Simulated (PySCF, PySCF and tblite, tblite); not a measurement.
# C₈H₁₀O₃S: conformers and averaged spectra

Aim: find the conformers of C₈H₁₀O₃S (`COS(=O)(=O)c1ccc(C)cc1`), weigh them, and average their properties.

Computed with tblite 0.8.0 (tight binding) and PySCF 2.14.0 (DFT, with response routines of our own); each step states its level. Atoms count from 0 throughout.

### 1 The starting structure

22 atoms, charge 0, multiplicity 1; geometry from: MMFF94s geometry.

Bonds of the start (Å): C0–H12 1.10, C0–H13 1.09, C0–H14 1.10, C0–O1 1.43, C10–C11 1.39, C10–H20 1.08, C11–H21 1.09, C5–C11 1.39, C5–C6 1.40, C6–C7 1.39, C6–H15 1.10, C7–C8 1.41, C7–H16 1.09, C8–C10 1.40, C8–C9 1.51, C9–H17 1.09, C9–H18 1.10, C9–H19 1.09, O1–S2 1.61, S2–C5 1.79, S2–O3 1.45, S2–O4 1.45.

### 2 GFN2-xTB relaxation, conformer 1

The job: settings as JSON, then the geometry in Å.

```
{"job": {"xc": "GFN2-xTB", "basis": "xTB", "kind": "relax"}, "charge": 0, "multiplicity": 1}
C      4.198400     0.240300     0.513600
O      2.782400     0.078400     0.565900
S      1.923600     0.671100    -0.659100
O      2.268000    -0.065800    -1.861700
O      2.009500     2.118400    -0.619800
C      0.237400     0.258100    -0.237600
C     -0.232900     0.594000     1.032200
C     -1.536900     0.263700     1.390300
C     -2.367600    -0.416300     0.478400
C     -3.795600    -0.738800     0.848800
C     -1.886300    -0.729200    -0.800300
C     -0.578500    -0.401700    -1.154900
H      4.627300    -0.196100     1.421700
H      4.604300    -0.266700    -0.365200
H      4.444200     1.314500     0.486600
H      0.398900     1.113000     1.760900
H     -1.914500     0.531600     2.375700
H     -4.449300     0.088100     0.570100
H     -3.884400    -0.919400     1.925800
H     -4.125600    -1.640900     0.335600
H     -2.524600    -1.225700    -1.517300
H     -0.208300    -0.651400    -2.146600
```

Run with:

```bash
$ OMP_NUM_THREADS=1 python ens_run.py task.json out
```

This one command runs the whole study; its stages follow in the order run.

The program printed:

```text
step      E/eV     max force
  0   -1024.82587    1.171
  1   -1024.88803    0.638
  2   -1024.92101    0.466
  3   -1024.94380    0.424
  4   -1024.95062    0.370
  5   -1024.95717    0.221
  6   -1024.96181    0.241
  7   -1024.96740    0.255
  8   -1024.97149    0.191
  9   -1024.97538    0.116
 10   -1024.97885    0.137
 11   -1024.98175    0.151
 12   -1024.98385    0.105
 13   -1024.98557    0.107
 14   -1024.98722    0.100
 15   -1024.98865    0.092
 16   -1024.98961    0.059
 17   -1024.99029    0.058
 18   -1024.99086    0.061
 19   -1024.99129    0.040
 20   -1024.99156    0.034
 21   -1024.99156    0.034
 22   -1024.99167    0.032
 23   -1024.99201    0.035
 24   -1024.99212    0.034
 25   -1024.99240    0.029
 26   -1024.99261    0.033
 27   -1024.99286    0.043
 28   -1024.99311    0.042
 29   -1024.99335    0.033
 30   -1024.99359    0.035
 31   -1024.99386    0.035
 32   -1024.99419    0.046
 33   -1024.99453    0.046
 34   -1024.99487    0.051
 35   -1024.99522    0.064
 36   -1024.99560    0.057
 37   -1024.99596    0.047
 38   -1024.99630    0.044
 39   -1024.99670    0.047
 40   -1024.99727    0.066
 41   -1024.99806    0.070
 42   -1024.99894    0.082
 43   -1024.99980    0.081
 44   -1025.00056    0.077
 45   -1025.00121    0.056
 46   -1025.00177    0.071
 47   -1025.00225    0.084
 48   -1025.00273    0.059
 49   -1025.00328    0.052
 50   -1025.00405    0.046
 51   -1025.00444    0.045
 52   -1025.00490    0.041
 53   -1025.00524    0.043
 54   -1025.00561    0.053
 55   -1025.00598    0.052
 56   -1025.00643    0.050
 57   -1025.00692    0.052
 58   -1025.00745    0.052
 59   -1025.00803    0.050
 60   -1025.00859    0.049
 61   -1025.00921    0.053
 62   -1025.00992    0.066
 63   -1025.01008    0.120
 64   -1025.01090    0.042
 65   -1025.01113    0.028
 66   -1025.01141    0.034
 67   -1025.01153    0.039
 68   -1025.01178    0.036
 69   -1025.01193    0.030
 70   -1025.01216    0.035
 71   -1025.01244    0.037
 72   -1025.01278    0.040
 73   -1025.01298    0.033
 74   -1025.01310    0.024
 75   -1025.01318    0.032
 76   -1025.01327    0.028
 77   -1025.01339    0.023
 78   -1025.01356    0.025
 79   -1025.01366    0.029
 80   -1025.01381    0.031
 81   -1025.01396    0.033
 82   -1025.01413    0.037
 83   -1025.01430    0.041
 84   -1025.01446    0.041
 85   -1025.01459    0.031
 86   -1025.01469    0.027
 87   -1025.01480    0.029
 88   -1025.01491    0.034
 89   -1025.01502    0.030
 90   -1025.01511    0.025
 91   -1025.01519    0.019
 92   -1025.01529    0.027
 93   -1025.01541    0.044
 94   -1025.01552    0.033
 95   -1025.01563    0.041
 96   -1025.01573    0.024
 97   -1025.01584    0.022
 98   -1025.01595    0.034
 99   -1025.01602    0.026
100   -1025.01609    0.025
101   -1025.01615    0.022
102   -1025.01628    0.032
103   -1025.01634    0.034
104   -1025.01643    0.023
105   -1025.01648    0.017
106   -1025.01656    0.024
107   -1025.01664    0.028
108   -1025.01674    0.027
109   -1025.01682    0.022
110   -1025.01690    0.023
111   -1025.01699    0.022
112   -1025.01709    0.018
113   -1025.01717    0.020
114   -1025.01722    0.019
115   -1025.01726    0.023
116   -1025.01730    0.022
117   -1025.01737    0.025
118   -1025.01741    0.021
119   -1025.01749    0.021
120   -1025.01759    0.026
121   -1025.01774    0.030
122   -1025.01792    0.029
123   -1025.01809    0.028
124   -1025.01822    0.027
125   -1025.01832    0.022
126   -1025.01840    0.015
127   -1025.01842    0.034
128   -1025.01849    0.014
129   -1025.01851    0.010
130   -1025.01855    0.012
131   -1025.01857    0.011
132   -1025.01860    0.012
133   -1025.01864    0.015
134   -1025.01867    0.014
135   -1025.01873    0.015
136   -1025.01878    0.016
137   -1025.01883    0.013
138   -1025.01887    0.017
139   -1025.01893    0.020
140   -1025.01900    0.019
141   -1025.01910    0.025
142   -1025.01924    0.027
143   -1025.01941    0.027
144   -1025.01962    0.029
145   -1025.01984    0.031
146   -1025.02004    0.038
147   -1025.02019    0.037
148   -1025.02037    0.034
149   -1025.02055    0.034
150   -1025.02085    0.042
151   -1025.02106    0.053
152   -1025.02145    0.061
153   -1025.02183    0.045
154   -1025.02213    0.042
155   -1025.02232    0.063
156   -1025.02258    0.046
157   -1025.02282    0.036
158   -1025.02306    0.027
159   -1025.02333    0.025
160   -1025.02347    0.021
161   -1025.02357    0.018
162   -1025.02364    0.017
163   -1025.02370    0.013
164   -1025.02373    0.011
165   -1025.02376    0.014
166   -1025.02377    0.011
167   -1025.02378    0.009
168   -1025.02380    0.008
169   -1025.02381    0.009
170   -1025.02382    0.007
171   -1025.02383    0.008
172   -1025.02384    0.007
173   -1025.02385    0.007
174   -1025.02386    0.006
175   -1025.02387    0.006
176   -1025.02387    0.006
177   -1025.02388    0.005
178   -1025.02389    0.005
179   -1025.02390    0.004
180   -1025.02390    0.004
181   -1025.02390    0.003
```

Hardware: 1 thread of Intel Xeon Platinum 8375C at 2.90GHz, shared host.

The energy fell by 0.198 eV, and the atoms moved 0.47 Å (root mean square).

**GFN2-xTB relaxation, conformer 2**

The job: settings as JSON, then the geometry in Å.

```
{"job": {"xc": "GFN2-xTB", "basis": "xTB", "kind": "relax"}, "charge": 0, "multiplicity": 1}
C     -3.418000     0.582000    -1.057100
O     -3.030300    -0.092700     0.105900
S     -2.046100    -1.403600    -0.035000
O     -2.204900    -1.921100    -1.389700
O     -2.247800    -2.245700     1.130700
C     -0.424500    -0.717400     0.091600
C      0.540000    -0.991800    -0.885400
C      1.818100    -0.427800    -0.765400
C      2.129500     0.409800     0.305600
C      3.501600     0.983900     0.443900
C      1.151200     0.668400     1.281500
C     -0.124200     0.109200     1.180100
H     -4.091800    -0.045700    -1.647300
H     -3.974400     1.481100    -0.765800
H     -2.559100     0.898100    -1.642300
H      0.308000    -1.645100    -1.710000
H      2.562800    -0.655400    -1.522300
H      3.956300     1.145300    -0.544100
H      4.139600     0.302800     1.015900
H      3.484400     1.954300     0.957700
H      1.386300     1.311800     2.139400
H     -0.866900     0.318900     1.945300
```

The program printed:

```text
step      E/eV     max force
  0   -1024.84352    1.581
  1   -1024.92732    0.862
  2   -1024.95383    0.573
  3   -1024.97748    0.296
  4   -1024.98141    0.347
  5   -1024.98565    0.200
  6   -1024.98978    0.151
  7   -1024.99119    0.109
  8   -1024.99236    0.086
  9   -1024.99315    0.073
 10   -1024.99400    0.062
 11   -1024.99469    0.064
 12   -1024.99526    0.067
 13   -1024.99580    0.071
 14   -1024.99651    0.070
 15   -1024.99742    0.087
 16   -1024.99829    0.081
 17   -1024.99894    0.059
 18   -1024.99945    0.065
 19   -1024.99996    0.058
 20   -1025.00047    0.066
 21   -1025.00097    0.061
 22   -1025.00150    0.060
 23   -1025.00219    0.082
 24   -1025.00308    0.085
 25   -1025.00406    0.072
 26   -1025.00500    0.071
 27   -1025.00602    0.086
 28   -1025.00715    0.094
 29   -1025.00831    0.095
 30   -1025.00941    0.100
 31   -1025.01049    0.110
 32   -1025.01168    0.103
 33   -1025.01309    0.084
 34   -1025.01456    0.082
 35   -1025.01584    0.080
 36   -1025.01700    0.079
 37   -1025.01810    0.078
 38   -1025.01915    0.060
 39   -1025.02001    0.063
 40   -1025.02047    0.108
 41   -1025.02112    0.064
 42   -1025.02169    0.055
 43   -1025.02261    0.049
 44   -1025.02320    0.047
 45   -1025.02380    0.050
 46   -1025.02441    0.049
 47   -1025.02508    0.050
 48   -1025.02573    0.052
 49   -1025.02641    0.059
 50   -1025.02719    0.063
 51   -1025.02812    0.064
 52   -1025.02908    0.064
 53   -1025.02995    0.060
 54   -1025.03086    0.062
 55   -1025.03186    0.127
 56   -1025.03356    0.113
 57   -1025.03582    0.099
 58   -1025.03798    0.074
 59   -1025.03849    0.055
 60   -1025.03910    0.065
 61   -1025.03964    0.047
 62   -1025.04019    0.039
 63   -1025.04019    0.039
 64   -1025.04036    0.036
 65   -1025.04090    0.039
 66   -1025.04105    0.040
 67   -1025.04150    0.041
 68   -1025.04188    0.062
 69   -1025.04230    0.050
 70   -1025.04261    0.036
 71   -1025.04288    0.035
 72   -1025.04314    0.036
 73   -1025.04343    0.043
 74   -1025.04375    0.042
 75   -1025.04411    0.040
 76   -1025.04451    0.039
 77   -1025.04490    0.041
 78   -1025.04522    0.042
 79   -1025.04546    0.040
 80   -1025.04568    0.041
 81   -1025.04590    0.034
 82   -1025.04610    0.035
 83   -1025.04624    0.026
 84   -1025.04635    0.022
 85   -1025.04646    0.027
 86   -1025.04657    0.031
 87   -1025.04668    0.027
 88   -1025.04676    0.022
 89   -1025.04684    0.020
 90   -1025.04693    0.023
 91   -1025.04703    0.023
 92   -1025.04716    0.028
 93   -1025.04730    0.038
 94   -1025.04745    0.037
 95   -1025.04760    0.024
 96   -1025.04773    0.025
 97   -1025.04787    0.023
 98   -1025.04801    0.026
 99   -1025.04816    0.024
100   -1025.04831    0.026
101   -1025.04844    0.024
102   -1025.04854    0.021
103   -1025.04864    0.027
104   -1025.04875    0.024
105   -1025.04885    0.024
106   -1025.04895    0.025
107   -1025.04904    0.026
108   -1025.04914    0.025
109   -1025.04925    0.029
110   -1025.04937    0.026
111   -1025.04945    0.019
112   -1025.04952    0.017
113   -1025.04958    0.019
114   -1025.04966    0.024
115   -1025.04976    0.019
116   -1025.04984    0.019
117   -1025.04992    0.018
118   -1025.05000    0.024
119   -1025.05010    0.029
120   -1025.05019    0.024
121   -1025.05027    0.021
122   -1025.05036    0.024
123   -1025.05050    0.034
124   -1025.05071    0.043
125   -1025.05095    0.037
126   -1025.05116    0.038
127   -1025.05132    0.031
128   -1025.05147    0.032
129   -1025.05164    0.038
130   -1025.05183    0.035
131   -1025.05202    0.036
132   -1025.05221    0.047
133   -1025.05238    0.049
134   -1025.05258    0.044
135   -1025.05275    0.030
136   -1025.05288    0.037
137   -1025.05299    0.032
138   -1025.05314    0.031
139   -1025.05325    0.021
140   -1025.05331    0.017
141   -1025.05336    0.018
142   -1025.05342    0.015
143   -1025.05347    0.013
144   -1025.05350    0.011
145   -1025.05354    0.013
146   -1025.05358    0.015
147   -1025.05362    0.015
148   -1025.05367    0.014
149   -1025.05373    0.016
150   -1025.05379    0.018
151   -1025.05385    0.018
152   -1025.05389    0.015
153   -1025.05392    0.013
154   -1025.05394    0.012
155   -1025.05397    0.015
156   -1025.05401    0.014
157   -1025.05405    0.013
158   -1025.05409    0.013
159   -1025.05413    0.017
160   -1025.05421    0.019
161   -1025.05430    0.022
162   -1025.05442    0.027
163   -1025.05458    0.030
164   -1025.05479    0.033
165   -1025.05504    0.034
166   -1025.05529    0.035
167   -1025.05552    0.035
168   -1025.05568    0.037
169   -1025.05582    0.024
170   -1025.05591    0.018
171   -1025.05595    0.017
172   -1025.05597    0.016
173   -1025.05600    0.011
174   -1025.05602    0.009
175   -1025.05604    0.008
176   -1025.05605    0.006
177   -1025.05606    0.006
178   -1025.05606    0.005
179   -1025.05607    0.005
180   -1025.05607    0.004
181   -1025.05608    0.004
```

Hardware: 1 thread of Intel Xeon Platinum 8375C at 2.90GHz, shared host.

Gain 0.213 eV; displacement 0.46 Å root mean square.

### 3 Shieldings, conformer 1: PBE0/6-31G*

The job: settings as JSON, then the geometry in Å.

```
{"job": {"xc": "PBE0", "basis": "6-31G*", "kind": "nmr", "pop": true}, "charge": 0, "multiplicity": 1}
C      4.059277    -0.086762     0.316457
O      2.649524    -0.184781     0.376943
S      1.889615     0.931786    -0.534014
O      2.206825     0.689495    -1.908494
O      2.182741     2.227758    -0.001974
C      0.230090     0.438513    -0.157050
C     -0.403816     0.989631     0.938088
C     -1.682422     0.568822     1.255540
C     -2.323782    -0.398478     0.484696
C     -3.713411    -0.833576     0.832480
C     -1.661274    -0.935275    -0.614600
C     -0.381212    -0.518881    -0.938927
H      4.460275    -0.866363     0.961861
H      4.395303    -0.231416    -0.713034
H      4.375520     0.899458     0.664681
H      0.112259     1.740552     1.513994
H     -2.192556     0.991062     2.108740
H     -4.424526    -0.052009     0.565863
H     -3.803518    -1.012200     1.901826
H     -3.985196    -1.739785     0.298230
H     -2.151292    -1.683930    -1.219421
H      0.151166    -0.914236    -1.788768
```

The program printed:

```text
coarse grid: 19776 points
cycle   1  E = -933.7526639570  dE =  2.852e+00  |g| = 1.169e+00  |ddm| = 4.969e+00
cycle   2  E = -933.2708611741  dE =  4.818e-01  |g| = 1.990e+00  |ddm| = 2.861e+00
cycle   3  E = -934.0020322278  dE = -7.312e-01  |g| = 2.683e-01  |ddm| = 2.036e+00
cycle   4  E = -934.0169879301  dE = -1.496e-02  |g| = 9.531e-02  |ddm| = 3.558e-01
cycle   5  E = -934.0187978284  dE = -1.810e-03  |g| = 2.651e-02  |ddm| = 9.627e-02
cycle   6  E = -934.0189721432  dE = -1.743e-04  |g| = 5.555e-03  |ddm| = 3.341e-02
cycle   7  E = -934.0189794966  dE = -7.353e-06  |g| = 1.900e-03  |ddm| = 7.702e-03
final grid: 188760 points
cycle   8  E = -933.9017559378  dE = -3.369e-05  |g| = 1.162e-02  |ddm| = 3.577e-02
cycle   9  E = -933.9017399603  dE =  1.598e-05  |g| = 1.430e-02  |ddm| = 2.832e-02
cycle  10  E = -933.9017901920  dE = -5.023e-05  |g| = 1.667e-03  |ddm| = 1.638e-02
cycle  11  E = -933.9017908404  dE = -6.484e-07  |g| = 3.081e-04  |ddm| = 1.788e-03
cycle  12  E = -933.9017908599  dE = -1.952e-08  |g| = 1.393e-04  |ddm| = 3.894e-04
cycle  13  E = -933.9017908642  dE = -4.284e-09  |g| = 4.010e-05  |ddm| = 1.664e-04
cycle  14  E = -933.9017908645  dE = -3.129e-10  |g| = 1.581e-05  |ddm| = 5.176e-05
converged SCF energy = -933.9017908645

GIAO shielding tensors (ppm)
atom      isotropic    diamagn.    paramagn.     s11        s22        s33       span
  0 C      150.668     239.932     -89.263    122.888    133.868    195.250     72.361
  1 O      169.328     406.898    -237.569     48.764    147.249    311.971    263.207
  2 S      249.453    1051.585    -802.132    114.256    216.379    417.724    303.468
  3 O      161.881     398.090    -236.209    117.339    161.267    207.037     89.699
  4 O      162.039     397.147    -235.109    117.149    161.086    207.881     90.732
  5 C       66.026     273.181    -207.155     -0.127     53.682    144.522    144.649
  6 C       73.551     262.831    -189.281    -16.463     49.373    187.742    204.205
  7 C       73.293     260.560    -187.268    -16.730     59.310    177.298    194.028
  8 C       57.936     252.502    -194.566    -32.962     20.204    186.565    219.527
  9 C      173.307     250.509     -77.202    154.049    169.067    196.804     42.755
 10 C       73.086     261.123    -188.036    -16.505     63.093    172.671    189.177
 11 C       73.292     263.461    -190.169    -16.353     48.760    187.470    203.823
 12 H       28.789      27.389       1.399     24.759     26.551     35.057     10.298
 13 H       28.349      25.681       2.667     23.552     26.989     34.505     10.953
 14 H       28.333      25.507       2.826     23.552     26.979     34.470     10.918
 15 H       24.555      33.415      -8.861     19.883     23.717     30.063     10.180
 16 H       24.938      31.281      -6.342     20.743     24.639     29.433      8.690
 17 H       29.748      28.033       1.714     25.826     27.967     35.450      9.624
 18 H       29.879      28.911       0.968     24.881     29.525     35.231     10.349
 19 H       30.312      28.790       1.523     25.188     30.321     35.428     10.240
 20 H       25.020      31.768      -6.748     20.960     24.872     29.228      8.268
 21 H       24.598      34.170      -9.573     19.977     23.727     30.089     10.112
```

It took 71 s on 1 thread of Intel Xeon Platinum 8375C at 2.90GHz, shared host; peak memory 0.92 GiB.

In short: HOMO -7.56 eV, LUMO -0.89 eV; dipole 4.16 D.

Orbitals, density, ELF and potential are computed afterwards from the orbital file.

Frontier orbitals at PBE0/6-31G*, with the share of their density that lies nearest to each atom:

```tsv
orbital	energy (eV)	lies on
HOMO	-7.56	C5, C8 about 26 % each; C7 13 %; C10, C11 about 7 % each
LUMO	-0.89	C5, C8 about 22 % each; C11 12 %; C6 8 %
```

ELF in a plane through or near 8 of the atoms.

Ten even steps from '0' (0.00) to '9' (1.00):
```
0000000000000000000000000000
0000000000000000000000000000
0000000000000000000000000000
0000000000003630026300000000
0000000000019990089910000000
0000000022019992199910000000
0001640034106976678500000000
0004880023201556716202541000
0003882024323846758316995000
0000231043285161164658997000
0000141043285361164656983000
0003881024323846758313310000
0004870023201576715101210000
0001540044106976678500100000
0000000023019992199900000000
0000000000019990089910000000
0000000000003630036300000000
0000000000000000000000000000
0000000000000000000000000000
0000000000000000000000000000
```
The map spans 14.0 Å across and 9.5 Å up, centred on the molecule. Atoms in the plane (x, y in Å): C5 (-0.3, 0.0), C6 (0.3, 1.2), C7 (1.7, 1.2), C10 (1.7, -1.2), C11 (0.3, -1.2), H15 (-0.2, 2.1), H17 (4.4, 0.3), H21 (-0.2, -2.1).

On the surface of density 0.002 e/bohr³ the electrostatic potential runs from -1.61 V near O4 to 1.13 V near H20.

(Continued in part 2 of 3.)
